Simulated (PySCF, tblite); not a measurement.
# C10H10Fe: changes of charge

Wanted: changes of charge for C10H10Fe.

Computed with tblite 0.8.0 and PySCF 2.14.0 and routines of our own; the level stands in each step. Atoms count from 0.

## 1. The system as given

21 atoms, charge 0, multiplicity 1; geometry from: start built from the parent or by distance geometry.

## 2. Optimising the geometry with GFN2-xTB

What the job is given:

```
{"job": {"kind": "relax", "xc": "GFN2-xTB", "basis": "xTB"}, "charge": 0, "multiplicity": 1}
Fe     0.016600    -0.004400    -0.004900
C      1.200700     0.008400     1.615100
C      0.393500     1.147600     1.639000
C     -0.983400     0.732600     1.613700
C     -0.987700    -0.711600     1.646600
C      0.359400    -1.153400     1.628600
C      1.213200     0.006900    -1.648400
C      0.386400     1.163600    -1.631700
C     -0.971900     0.707600    -1.637300
C     -0.990600    -0.713900    -1.630500
C      0.367500    -1.156000    -1.643200
H      2.291700    -0.009700     1.619400
H      0.704000     2.192100     1.631800
H     -1.852700     1.358100     1.603000
H     -1.874300    -1.328600     1.614200
H      0.698000    -2.186000     1.639200
H      2.302800     0.007000    -1.614800
H      0.708200     2.178600    -1.620200
H     -1.863700     1.360400    -1.606600
H     -1.852900    -1.348000    -1.605700
H      0.703100    -2.175000    -1.611000
```

The run is started by

```
OMP_NUM_THREADS=1 python redox_run.py task.json out
```

This one command runs all jobs of the session in turn.

Standard output:

```text
step      E/eV     max force
  0    -804.74580    1.408
  1    -804.82236    0.624
  2    -804.84478    0.325
  3    -804.86658    0.255
  4    -804.87387    0.196
  5    -804.88452    0.214
  6    -804.89957    0.305
  7    -804.92481    0.368
  8    -804.95120    0.360
  9    -804.97057    0.277
 10    -804.98453    0.246
 11    -805.00006    0.285
 12    -805.01565    0.282
 13    -805.02702    0.216
 14    -805.03289    0.208
 15    -805.03582    0.131
 16    -805.03769    0.091
 17    -805.03854    0.052
 18    -805.03891    0.052
 19    -805.03923    0.046
 20    -805.03961    0.056
 21    -805.03989    0.047
 22    -805.04003    0.024
 23    -805.04008    0.018
 24    -805.04013    0.018
 25    -805.04017    0.016
 26    -805.04020    0.012
 27    -805.04022    0.012
 28    -805.04023    0.009
```

Along the way:

```csv
step,energy from step 0 (eV),largest force (eV/Å)
0,0.0000,1.4083
1,-0.0766,0.6235
2,-0.0990,0.3253
3,-0.1208,0.2550
4,-0.1281,0.1958
5,-0.1387,0.2143
6,-0.1538,0.3050
7,-0.1790,0.3676
8,-0.2054,0.3600
9,-0.2248,0.2767
10,-0.2387,0.2461
11,-0.2543,0.2853
12,-0.2699,0.2817
13,-0.2812,0.2162
14,-0.2871,0.2079
15,-0.2900,0.1309
16,-0.2919,0.0909
17,-0.2927,0.0521
18,-0.2931,0.0523
19,-0.2934,0.0457
20,-0.2938,0.0556
21,-0.2941,0.0468
22,-0.2942,0.0237
23,-0.2943,0.0180
24,-0.2943,0.0179
25,-0.2944,0.0162
26,-0.2944,0.0122
27,-0.2944,0.0122
28,-0.2944,0.0093
```

Close pairs (by a distance rule), those that changed most:

```csv
bond,before (Å),after (Å),change (Å)
Fe0–C1,2.007,2.160,+0.153
Fe0–C5,2.026,2.159,+0.132
Fe0–C10,2.033,2.159,+0.126
Fe0–C6,2.033,2.158,+0.125
Fe0–C8,2.037,2.159,+0.122
Fe0–C7,2.037,2.158,+0.121
Fe0–C9,2.040,2.159,+0.119
Fe0–C3,2.040,2.158,+0.117
```

The next job starts from the end point, and lists it.

## 3. Vibrational analysis with GFN2-xTB

What the job is given:

```
{"job": {"kind": "ir", "xc": "GFN2-xTB", "basis": "xTB"}, "charge": 0, "multiplicity": 1}
Fe     0.000091     0.003143    -0.000669
C      1.199797    -0.000315     1.795699
C      0.374794     1.147509     1.791872
C     -0.971723     0.717255     1.788665
C     -0.978941    -0.696316     1.790282
C      0.363240    -1.139785     1.794300
C      1.202044     0.000839    -1.793400
C      0.371606     1.144869    -1.793435
C     -0.973077     0.708956    -1.793530
C     -0.973949    -0.704500    -1.793028
C      0.370302    -1.142092    -1.792801
H      2.274565    -0.006060     1.861818
H      0.711901     2.168586     1.851320
H     -1.838019     1.353580     1.847381
H     -1.852091    -1.323496     1.848920
H      0.690758    -2.163600     1.856278
H      2.277153     0.000281    -1.852502
H      0.704432     2.167024    -1.853144
H     -1.842349     1.341363    -1.853561
H     -1.843943    -1.336277    -1.852358
H      0.701303    -2.164882    -1.851823
```

Standard output:

```text
mode    cm-1     km/mol
  1      12.8      0.00
  2      91.7      0.00
  3      91.9      0.00
  4     135.4      0.00
  5     221.7      0.00
  6     221.8      0.00
  7     310.8      7.37
  8     370.7      9.96
  9     370.9      9.89
 10     520.0      0.00
 11     520.0      0.00
 12     527.7      0.00
 13     527.7      0.00
 14     760.4      6.26
 15     767.3      0.00
 16     771.3      0.00
 17     771.3      0.00
 18     774.5      0.00
 19     774.9      0.00
 20     781.9      0.00
 21     781.9      0.00
 22     789.7     11.71
 23     790.1     11.68
 24     817.6      0.01
 25     817.7      0.01
 26     827.9      0.00
 27     828.1      0.00
 28    1031.4      0.03
 29    1031.6      0.01
 30    1032.8     11.08
 31    1033.0     11.09
 32    1060.2      0.00
 33    1060.4      0.00
 34    1066.4      0.00
 35    1066.5      0.01
 36    1165.2      0.00
 37    1171.6     17.26
 38    1209.6      0.00
 39    1209.8      0.01
 40    1343.6      0.00
 41    1343.6      0.00
 42    1370.9      0.00
 43    1371.0      0.00
 44    1408.7     16.10
 45    1408.9     15.88
 46    1410.2      0.11
 47    1410.4      0.04
 48    3101.1      0.12
 49    3101.7      0.35
 50    3105.6      0.16
 51    3106.1      0.24
 52    3117.9    109.16
 53    3118.5     54.58
 54    3119.2    132.96
 55    3119.5     10.29
 56    3124.2      0.93
 57    3125.5     19.55
ZPE 420.624  H(298)-E 450.432  G(298)-E 332.645 kJ/mol  S 395.06 J/(mol K)
```

Which atoms move in the most intense modes:

```csv
cm⁻¹,km/mol,atoms
790,11.7,"H13 16 %, H18 16 %, H15 13 %, H20 12 %"
1172,17.3,
1409,16.1,"C8 11 %, C10 10 %"
1409,15.9,
3118,109.2,"H12 33 %, H14 28 %, H11 18 %"
3118,54.6,"H19 31 %, H16 28 %, H18 14 %, H17 13 %"
3119,133.0,"H13 21 %, H15 19 %, H11 18 %, H20 15 %"
3126,19.6,"H13 13 %, H14 12 %, H17 11 %"
```

## 4. Single point (C10H10Fe): PBE-D3(BJ)/ma-def2-SVP

Geometry: PBE0-D3(BJ)/def2-SVP.

What the job is given:

```
{"job": {"kind": "sp", "xc": "PBE", "basis": "ma-def2-SVP", "d3": "d3bj", "grid": 2}, "charge": 0, "multiplicity": 1}
Fe     0.000321     0.001711     0.000374
C      1.211434    -0.000304     1.638148
C      0.376095     1.155187     1.635854
C     -0.980919     0.717968     1.634323
C     -0.984428    -0.707779     1.635260
C      0.370408    -1.151654     1.637345
C      1.212814     0.001082    -1.637397
C      0.374985     1.154611    -1.636754
C     -0.980939     0.714428    -1.636074
C     -0.981281    -0.711200    -1.635850
C      0.374426    -1.152037    -1.636375
H      2.300191    -0.003008     1.619510
H      0.715138     2.189793     1.615236
H     -1.860150     1.359983     1.611914
H     -1.866789    -1.345515     1.613711
H      0.704361    -2.187940     1.618152
H      2.301558     0.000811    -1.617774
H      0.711723     2.189982    -1.616711
H     -1.861608     1.354517    -1.614996
H     -1.862252    -1.350867    -1.614579
H      0.710647    -2.187569    -1.616088
```

Standard output:

```text
coarse grid: 83976 points
cycle   1  E = -1636.0039349080  dE =  1.420e+01  |g| = 5.868e+00  |ddm| = 3.039e+01
cycle   2  E = -1584.3135715619  dE =  5.169e+01  |g| = 1.386e+01  |ddm| = 4.593e+02
cycle   3  E = -1635.1665306883  dE = -5.085e+01  |g| = 7.218e+00  |ddm| = 3.851e+02
cycle   4  E = -1644.4546345939  dE = -9.288e+00  |g| = 5.261e+00  |ddm| = 7.516e+01
cycle   5  E = -1643.9762552679  dE =  4.784e-01  |g| = 5.483e+00  |ddm| = 9.748e+00
cycle   6  E = -1644.9934684026  dE = -1.017e+00  |g| = 5.156e+00  |ddm| = 5.806e+00
cycle   7  E = -1645.0973872538  dE = -1.039e-01  |g| = 5.112e+00  |ddm| = 1.593e+00
cycle   8  E = -1645.2623888963  dE = -1.650e-01  |g| = 5.034e+00  |ddm| = 1.399e+00
cycle   9  E = -1644.1658222351  dE =  1.097e+00  |g| = 5.439e+00  |ddm| = 3.777e+00
cycle  10  E = -1619.5128868322  dE =  2.465e+01  |g| = 1.031e+01  |ddm| = 3.483e+03
cycle  11  E = -1649.0965047141  dE = -2.958e+01  |g| = 1.903e+00  |ddm| = 3.486e+03
cycle  12  E = -1648.7784060947  dE =  3.181e-01  |g| = 2.465e+00  |ddm| = 1.067e+01
cycle  13  E = -1649.6204070916  dE = -8.420e-01  |g| = 8.246e-01  |ddm| = 4.056e+00
cycle  14  E = -1649.7004185771  dE = -8.001e-02  |g| = 3.337e-01  |ddm| = 1.975e+00
cycle  15  E = -1649.7144666823  dE = -1.405e-02  |g| = 2.045e-01  |ddm| = 1.108e+00
cycle  16  E = -1649.7205325485  dE = -6.066e-03  |g| = 1.031e-01  |ddm| = 5.620e-01
cycle  17  E = -1649.7220742896  dE = -1.542e-03  |g| = 4.088e-02  |ddm| = 3.530e-01
cycle  18  E = -1649.7224279784  dE = -3.537e-04  |g| = 1.233e-02  |ddm| = 1.891e-01
cycle  19  E = -1649.7224416470  dE = -1.367e-05  |g| = 9.231e-03  |ddm| = 4.161e-02
cycle  20  E = -1649.7224549984  dE = -1.335e-05  |g| = 1.458e-03  |ddm| = 2.412e-02
cycle  21  E = -1649.7224553362  dE = -3.379e-07  |g| = 4.644e-04  |ddm| = 4.700e-03
final grid: 179056 points
cycle  22  E = -1649.7225795715  dE =  1.409e-06  |g| = 3.551e-03  |ddm| = 5.951e-02
cycle  23  E = -1649.7224076088  dE =  1.720e-04  |g| = 3.529e-02  |ddm| = 9.684e-02
cycle  24  E = -1649.7225810566  dE = -1.734e-04  |g| = 1.157e-03  |ddm| = 8.851e-02
cycle  25  E = -1649.7225813848  dE = -3.282e-07  |g| = 1.120e-04  |ddm| = 3.816e-03
cycle  26  E = -1649.7225813879  dE = -3.045e-09  |g| = 2.182e-05  |ddm| = 4.076e-04
converged SCF energy = -1649.7225813879
```

Run time: 90 s. Hardware: 1 thread of Intel Xeon 6975P-C, shared host; peak memory 0.71 GiB.

The fields below are evaluated on a grid from the run's orbitals.

Frontier orbitals at PBE/ma-def2-SVP, with the share of their density that lies nearest to each atom:

```csv
orbital,energy (eV),lies on
HOMO,-4.36,Fe0 76 %
LUMO,-1.45,"Fe0 56 %; C1, C6 about 6 % each"
```

ELF in a plane through or near 5 of the atoms.

Values, 10 rows by 14 columns:
```
0.00 0.00 0.00 0.00 0.00 0.00 0.00 0.00 0.00 0.00 0.00 0.00 0.00 0.00
0.00 0.00 0.00 0.00 0.00 0.00 0.00 0.00 0.00 0.00 0.00 0.00 0.00 0.00
0.00 0.00 0.00 0.01 0.01 0.01 0.00 0.00 0.01 0.01 0.01 0.01 0.00 0.00
0.00 0.02 0.17 0.31 0.38 0.25 0.09 0.08 0.13 0.33 0.38 0.23 0.07 0.00
0.00 0.02 0.25 0.74 0.87 0.74 0.14 0.33 0.27 0.83 0.85 0.50 0.07 0.00
0.00 0.00 0.04 0.10 0.16 0.14 0.76 0.42 0.37 0.16 0.14 0.06 0.01 0.00
0.00 0.05 0.50 0.64 0.60 0.34 0.38 0.26 0.67 0.51 0.26 0.64 0.17 0.01
0.00 0.02 0.20 0.90 1.00 0.98 0.11 0.05 0.62 1.00 0.98 0.57 0.06 0.00
0.00 0.00 0.03 0.56 0.93 0.81 0.01 0.00 0.19 0.93 0.85 0.19 0.00 0.00
0.00 0.00 0.00 0.00 0.00 0.00 0.00 0.00 0.00 0.00 0.00 0.00 0.00 0.00
```
The map spans 8.5 Å across and 9.8 Å up, centred on the molecule. Atoms in the plane (x, y in Å): Fe0 (0.0, 0.0), C1 (1.6, -1.2), C6 (-1.6, -1.2), H11 (1.6, -2.3), H16 (-1.6, -2.3).

log10 of the density (e/Å³) in the same plane.

Values, 10 rows by 14 columns:
```
-4.0 -4.0 -4.0 -4.0 -4.0 -4.0 -4.0 -4.0 -4.0 -4.0 -4.0 -4.0 -4.0 -4.0
-4.0 -4.0 -4.0 -3.7 -3.6 -3.6 -3.8 -3.9 -3.7 -3.6 -3.6 -3.8 -4.0 -4.0
-4.0 -3.3 -2.6 -2.3 -2.1 -2.2 -2.5 -2.5 -2.4 -2.1 -2.2 -2.4 -3.0 -3.7
-3.4 -2.5 -1.5 -0.9 -0.5 -0.7 -1.3 -1.3 -1.1 -0.5 -0.6 -1.2 -2.1 -2.9
-3.2 -2.2 -1.1 -0.3  0.2  0.0 -0.2  0.1 -0.3  0.2  0.1 -0.7 -1.8 -2.7
-3.3 -2.3 -1.4 -0.7 -0.3 -0.3  0.9  1.6  0.2 -0.3 -0.5 -1.0 -1.9 -2.8
-3.1 -2.2 -1.1 -0.2  1.6  0.1 -0.6 -0.7 -0.3  1.4  0.2 -0.6 -1.8 -2.6
-3.5 -2.6 -1.6 -0.6  0.2 -0.2 -1.3 -1.6 -0.9  0.2 -0.1 -1.1 -2.2 -3.0
-4.0 -3.4 -2.6 -1.9 -1.5 -1.6 -2.4 -2.6 -2.1 -1.5 -1.6 -2.2 -3.1 -3.8
-4.0 -4.0 -3.8 -3.5 -3.3 -3.4 -3.7 -3.8 -3.6 -3.3 -3.4 -3.7 -4.0 -4.0
```
The map spans 8.5 Å across and 9.8 Å up, centred on the molecule. Atoms in the plane (x, y in Å): Fe0 (0.0, 0.0), C1 (1.6, -1.2), C6 (-1.6, -1.2), H11 (1.6, -2.3), H16 (-1.6, -2.3).

On the surface of density 0.002 e/bohr³ the electrostatic potential runs from -0.69 V near C4 to 0.80 V near H18.

## 5. Relaxing the molecule with GFN2-xTB

This step treats C₁₀H₁₀Fe+ (doublet).

What the job is given:

```
{"job": {"kind": "relax", "xc": "GFN2-xTB", "basis": "xTB"}, "charge": 1, "multiplicity": 2}
Fe     0.014200    -0.002200    -0.005700
C      1.192000     0.008200     1.739000
C      0.395200     1.145700     1.720700
C     -0.983000     0.739100     1.635200
C     -0.990300    -0.708800     1.670100
C      0.355800    -1.147800     1.713800
C      1.205100     0.007900    -1.772200
C      0.386100     1.161300    -1.714900
C     -0.972800     0.711000    -1.659800
C     -0.991700    -0.714400    -1.653300
C      0.366700    -1.151100    -1.727000
H      2.284400    -0.012400     1.774600
H      0.713900     2.188700     1.726000
H     -1.849100     1.369500     1.612300
H     -1.876400    -1.327100     1.626300
H      0.697900    -2.180600     1.738500
H      2.296000     0.007700    -1.769900
H      0.713900     2.175500    -1.716700
H     -1.862700     1.367000    -1.617600
H     -1.852200    -1.351500    -1.616700
H      0.708000    -2.169600    -1.707500
```

Standard output:

```text
step      E/eV     max force
  0    -793.38025    1.558
  1    -793.45609    0.625
  2    -793.47748    0.281
  3    -793.49728    0.256
  4    -793.50433    0.200
  5    -793.51306    0.198
  6    -793.52625    0.268
  7    -793.55172    0.406
  8    -793.58188    0.440
  9    -793.60461    0.420
 10    -793.61976    0.376
 11    -793.63190    0.301
 12    -793.64237    0.271
 13    -793.65085    0.180
 14    -793.65522    0.104
 15    -793.65736    0.091
 16    -793.65914    0.103
 17    -793.66045    0.068
 18    -793.66109    0.055
 19    -793.66141    0.047
 20    -793.66167    0.041
 21    -793.66188    0.036
 22    -793.66199    0.021
 23    -793.66204    0.015
 24    -793.66207    0.018
 25    -793.66212    0.021
 26    -793.66216    0.019
 27    -793.66219    0.013
 28    -793.66222    0.012
 29    -793.66224    0.013
 30    -793.66227    0.011
 31    -793.66228    0.007
```

Relaxation path:

```csv
step,energy from step 0 (eV),largest force (eV/Å)
0,0.0000,1.5585
1,-0.0758,0.6250
2,-0.0972,0.2807
3,-0.1170,0.2563
4,-0.1241,0.2001
5,-0.1328,0.1980
6,-0.1460,0.2685
7,-0.1715,0.4060
8,-0.2016,0.4402
9,-0.2244,0.4195
10,-0.2395,0.3755
11,-0.2516,0.3006
12,-0.2621,0.2706
13,-0.2706,0.1803
14,-0.2750,0.1038
15,-0.2771,0.0910
16,-0.2789,0.1026
17,-0.2802,0.0683
18,-0.2808,0.0553
19,-0.2812,0.0472
20,-0.2814,0.0408
21,-0.2816,0.0365
22,-0.2817,0.0208
23,-0.2818,0.0152
24,-0.2818,0.0178
25,-0.2819,0.0206
26,-0.2819,0.0185
27,-0.2819,0.0134
28,-0.2820,0.0124
29,-0.2820,0.0133
30,-0.2820,0.0108
31,-0.2820,0.0073
```

Close pairs (by a distance rule), those that changed most:

```csv
bond,before (Å),after (Å),change (Å)
Fe0–C8,2.054,2.183,+0.129
Fe0–C9,2.058,2.184,+0.126
Fe0–C3,2.058,2.183,+0.125
Fe0–C5,2.094,2.202,+0.107
Fe0–C1,2.105,2.212,+0.107
Fe0–C4,2.078,2.184,+0.106
Fe0–C10,2.099,2.202,+0.102
Fe0–C7,2.101,2.200,+0.099
```

The next job starts from the end point, and lists it.

## 6. Infrared spectrum with GFN2-xTB

What the job is given:

```
{"job": {"kind": "ir", "xc": "GFN2-xTB", "basis": "xTB"}, "charge": 1, "multiplicity": 2}
Fe     0.020968     0.004708    -0.000737
C      1.199009    -0.000423     1.871523
C      0.376454     1.150351     1.844757
C     -0.972507     0.723436     1.805427
C     -0.982756    -0.692334     1.808956
C      0.359651    -1.139050     1.849642
C      1.202076     0.001695    -1.870111
C      0.372108     1.147176    -1.847211
C     -0.973965     0.711415    -1.810567
C     -0.975141    -0.704244    -1.810513
C      0.370146    -1.142275    -1.847395
H      2.270244    -0.008286     1.978530
H      0.713297     2.169060     1.931911
H     -1.838443     1.360747     1.859493
H     -1.857425    -1.317094     1.866353
H      0.682047    -2.162128     1.940500
H      2.273584     0.000954    -1.973065
H      0.702266     2.168081    -1.933315
H     -1.843782     1.342764    -1.868125
H     -1.845701    -1.334633    -1.868112
H      0.698696    -2.163808    -1.932852
```

Standard output:

```text
mode    cm-1     km/mol
  1       3.8      0.01
  2      65.6      1.22
  3      66.3      1.20
  4     153.1      0.00
  5     214.5      0.08
  6     214.7      0.02
  7     299.9     11.53
  8     300.5     11.43
  9     334.9     13.27
 10     482.4      0.00
 11     483.7      0.00
 12     502.8      0.01
 13     505.5      0.01
 14     766.1      0.00
 15     766.1      0.02
 16     775.3     40.80
 17     780.5      0.38
 18     782.2      0.01
 19     782.4      0.00
 20     807.6      0.03
 21     807.7      0.08
 22     815.7      9.84
 23     815.9      9.65
 24     837.6      0.00
 25     837.9      0.01
 26     839.0      0.02
 27     839.2      0.02
 28    1024.0     18.17
 29    1024.1     17.88
 30    1024.3      1.09
 31    1024.3      1.15
 32    1048.7      0.01
 33    1049.4      0.01
 34    1057.3      0.01
 35    1057.5      0.02
 36    1158.3      0.00
 37    1165.9      0.20
 38    1191.7      0.03
 39    1192.0      0.01
 40    1303.6      0.00
 41    1304.8      0.00
 42    1348.7      0.00
 43    1350.4      0.00
 44    1389.4      0.52
 45    1389.4      0.52
 46    1392.4      0.00
 47    1392.4      0.00
 48    3116.6      0.03
 49    3116.9      0.02
 50    3118.4      0.04
 51    3118.9      0.05
 52    3130.9      0.03
 53    3131.4      0.02
 54    3133.2      0.00
 55    3133.4      0.01
 56    3134.4      0.11
 57    3137.1      2.36
ZPE 418.937  H(298)-E 449.526  G(298)-E 327.065 kJ/mol  S 410.74 J/(mol K)
```

The strongest bands and the atoms that carry them (share of the mass-weighted mode):

```csv
cm⁻¹,km/mol,atoms
300,11.5,Fe0 55 %
300,11.4,Fe0 55 %
335,13.3,Fe0 69 %
775,40.8,"H16 11 %, H20 10 %, H17 10 %"
816,9.8,"H12 17 %, H17 15 %, H14 12 %, H19 12 %"
816,9.7,"H13 17 %, H18 15 %, H11 15 %, H16 13 %"
1024,18.2,"H20 20 %, H18 20 %"
1024,17.9,"H19 23 %, H16 16 %, H17 13 %"
```

## 7. Single point (C10H10Fe): PBE-D3(BJ)/ma-def2-SVP

Geometry: PBE0-D3(BJ)/def2-SVP, that of another charge or spin state.

What the job is given:

```
{"job": {"kind": "sp", "xc": "PBE", "basis": "ma-def2-SVP", "d3": "d3bj", "grid": 2}, "charge": 0, "multiplicity": 1}
Fe    -0.002085     0.003936    -0.000460
C      1.202683    -0.000421     1.761993
C      0.377742     1.153263     1.717496
C     -0.980490     0.724463     1.655781
C     -0.987033    -0.704961     1.658772
C      0.366789    -1.146090     1.722546
C      1.204666     0.002106    -1.761241
C      0.374618     1.152274    -1.719956
C     -0.981820     0.717790    -1.658545
C     -0.982312    -0.711674    -1.658558
C      0.373589    -1.147170    -1.720175
H      2.292828    -0.005696     1.774695
H      0.725042     2.186384     1.709415
H     -1.856501     1.371453     1.621180
H     -1.868898    -1.344053     1.625808
H      0.704226    -2.182512     1.717501
H      2.294825     0.001558    -1.772900
H      0.717398     2.186924    -1.713183
H     -1.860585     1.361140    -1.625961
H     -1.861540    -1.354379    -1.625515
H      0.715525    -2.182106    -1.712662
```

Standard output:

```text
coarse grid: 83976 points
cycle   1  E = -1635.7444484424  dE =  1.437e+01  |g| = 5.767e+00  |ddm| = 2.879e+01
cycle   2  E = -1581.6177626072  dE =  5.413e+01  |g| = 1.360e+01  |ddm| = 4.368e+02
cycle   3  E = -1635.0651890274  dE = -5.345e+01  |g| = 7.113e+00  |ddm| = 3.614e+02
cycle   4  E = -1644.4998335793  dE = -9.435e+00  |g| = 5.182e+00  |ddm| = 7.849e+01
cycle   5  E = -1644.2618556375  dE =  2.380e-01  |g| = 5.342e+00  |ddm| = 7.257e+00
cycle   6  E = -1644.8111733259  dE = -5.493e-01  |g| = 5.161e+00  |ddm| = 3.018e+00
cycle   7  E = -1644.8541684057  dE = -4.300e-02  |g| = 5.144e+00  |ddm| = 3.212e-01
cycle   8  E = -1644.9072599161  dE = -5.309e-02  |g| = 5.111e+00  |ddm| = 1.070e+00
cycle   9  E = -1644.4745833706  dE =  4.327e-01  |g| = 5.264e+00  |ddm| = 4.840e+00
cycle  10  E = -1631.6301620230  dE =  1.284e+01  |g| = 6.223e+00  |ddm| = 7.079e+01
cycle  11  E = -1644.5343336388  dE = -1.290e+01  |g| = 5.291e+00  |ddm| = 7.071e+01
...
cycle  46  E = -1649.6662171772  dE = -2.498e-01  |g| = 5.170e-01  |ddm| = 3.556e+00
cycle  47  E = -1649.7149912772  dE = -4.877e-02  |g| = 8.346e-02  |ddm| = 1.670e+00
cycle  48  E = -1649.7167619933  dE = -1.771e-03  |g| = 3.788e-02  |ddm| = 4.484e-01
cycle  49  E = -1649.7170831729  dE = -3.212e-04  |g| = 1.639e-02  |ddm| = 1.726e-01
cycle  50  E = -1649.7171370003  dE = -5.383e-05  |g| = 4.048e-03  |ddm| = 5.478e-02
cycle  51  E = -1649.7171400508  dE = -3.050e-06  |g| = 9.522e-04  |ddm| = 1.630e-02
cycle  52  E = -1649.7171402002  dE = -1.494e-07  |g| = 6.542e-04  |ddm| = 5.561e-03
cycle  53  E = -1649.7171402955  dE = -9.529e-08  |g| = 1.577e-04  |ddm| = 2.620e-03
cycle  54  E = -1649.7171402984  dE = -2.935e-09  |g| = 1.340e-04  |ddm| = 8.293e-04
cycle  55  E = -1649.7171403018  dE = -3.354e-09  |g| = 4.088e-05  |ddm| = 4.086e-04
converged SCF energy = -1649.7171403018
```

Wall time 3 min (1 thread of Intel Xeon 6975P-C, shared host); peak memory 0.73 GiB.

## 8. Single point (C₁₀H₁₀Fe+ (doublet)): PBE-D3(BJ)/ma-def2-SVP

Geometry: PBE0-D3(BJ)/def2-SVP.

Settings changed since step 7:

```diff
@@ -1,2 +1,2 @@
-{"job": {"kind": "sp", "xc": "PBE", "basis": "ma-def2-SVP", "d3": "d3bj", "grid": 2}, "charge": 0, "multiplicity": 1}
+{"job": {"kind": "sp", "xc": "PBE", "basis": "ma-def2-SVP", "d3": "d3bj", "grid": 2}, "charge": 1, "multiplicity": 2}
 Fe    -0.002085     0.003936    -0.000460
```

Standard output:

```text
final grid: 179056 points
cycle   1  E = -1649.4713831219  dE =  9.582e-07  |g| = 1.794e-03  |ddm| = 5.991e-03
cycle   2  E = -1649.4713184900  dE =  6.463e-05  |g| = 1.454e-02  |ddm| = 3.034e-02
cycle   3  E = -1649.4713835356  dE = -6.505e-05  |g| = 1.174e-03  |ddm| = 2.731e-02
cycle   4  E = -1649.4713843013  dE = -7.657e-07  |g| = 1.347e-04  |ddm| = 3.485e-03
cycle   5  E = -1649.4713843253  dE = -2.405e-08  |g| = 8.094e-05  |ddm| = 1.087e-03
cycle   6  E = -1649.4713843765  dE = -5.116e-08  |g| = 5.818e-05  |ddm| = 3.488e-03
cycle   7  E = -1649.4713843995  dE = -2.301e-08  |g| = 3.310e-05  |ddm| = 2.065e-03
cycle   8  E = -1649.4713844180  dE = -1.844e-08  |g| = 3.993e-05  |ddm| = 2.481e-03
cycle   9  E = -1649.4713844262  dE = -8.276e-09  |g| = 2.101e-05  |ddm| = 1.868e-03
converged SCF energy = -1649.4713844262
```

Wall time 8 min (1 thread of Intel Xeon 6975P-C, shared host); peak memory 0.76 GiB.

(Continued in part 2 of 2.)
